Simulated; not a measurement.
# C2H9NSi2: the cost of one run

Method: RKS B3LYP-D4/STO-3G.

## (1) Starting point

Bond lengths: C1–Si2 1.871 Å, Si2–Si3 2.276 Å, Si2–C4 1.902 Å, C4–N5 1.325 Å, C1–H6 1.140 Å, C1–H7 1.085 Å, C1–H8 1.050 Å, Si2–H9 1.514 Å, Si3–H10 1.502 Å, Si3–H11 1.493 Å, Si3–H12 1.501 Å, C4–H13 0.998 Å, N5–H14 1.073 Å. Angles (14 of 22 angles, heavy atoms first): C1–Si2–Si3 107.2°, C1–Si2–C4 112.8°, Si3–Si2–C4 105.6°, Si2–C4–N5 119.7°, C1–Si2–H9 111.0°, Si3–Si2–H9 108.2°, C4–Si2–H9 111.8°, Si2–C1–H6 106.3°, Si2–C1–H7 109.5°, Si2–C1–H8 111.0°, Si2–Si3–H10 112.8°, Si2–Si3–H11 110.9°, Si2–Si3–H12 112.5°, Si2–C4–H13 120.4°.

As a file:

```xyz
14

C    -1.0981   -1.4916    0.1571
Si   -0.3815    0.2347    0.0679
Si    1.4168    0.2880    1.4626
C     0.2971    0.6631   -1.6564
N    -0.3972    1.4605   -2.4553
H    -2.0169   -1.4912   -0.5172
H    -1.4576   -1.6823    1.1628
H    -0.4020   -2.2064   -0.1713
H    -1.3836    1.2624    0.5485
H     2.0775    1.6361    1.5100
H     2.4477   -0.7069    1.0420
H     1.0569   -0.0553    2.8789
H     1.0995    0.1910   -2.0147
H    -1.2715    1.8686   -1.9861
```

## (2) Preparing the start

File input.yaml:

```yaml
crystal:
  periodic: [false, false, false]
  atoms:
    - { symbol: C, position_ang: [-1.0981, -1.4916, 0.1571] }
    - { symbol: Si, position_ang: [-0.3815, 0.2347, 0.0679] }
    - { symbol: Si, position_ang: [1.4168, 0.288, 1.4626] }
    - { symbol: C, position_ang: [0.2971, 0.6631, -1.6564] }
    - { symbol: "N", position_ang: [-0.3972, 1.4605, -2.4553] }
    - { symbol: H, position_ang: [-2.0169, -1.4912, -0.5172] }
    - { symbol: H, position_ang: [-1.4576, -1.6823, 1.1628] }
    - { symbol: H, position_ang: [-0.402, -2.2064, -0.1713] }
    - { symbol: H, position_ang: [-1.3836, 1.2624, 0.5485] }
    - { symbol: H, position_ang: [2.0775, 1.6361, 1.51] }
    - { symbol: H, position_ang: [2.4477, -0.7069, 1.042] }
    - { symbol: H, position_ang: [1.0569, -0.0553, 2.8789] }
    - { symbol: H, position_ang: [1.0995, 0.191, -2.0147] }
    - { symbol: H, position_ang: [-1.2715, 1.8686, -1.9861] }
basis:
  gaussian: { orbitals: STO-3G }
hamiltonian:
  xc: b3lyp
  dispersion: d4
relax:
  f_tol: 0.02
  max_steps: 40
scf:
  lower_state_search: "off"
output:
  orbitals: {}
```

Run with:

```
dft run input.yaml --threads 1 --pin off --max-ram 2048MiB --backend cpu --events-out ev --progress --plain --runs-dir out
```

Q: Estimate wall time and peak memory on 1 thread of AMD EPYC 9R45 (Zen 5), shared host.

About 13 s, with a peak of 0.14 GiB.
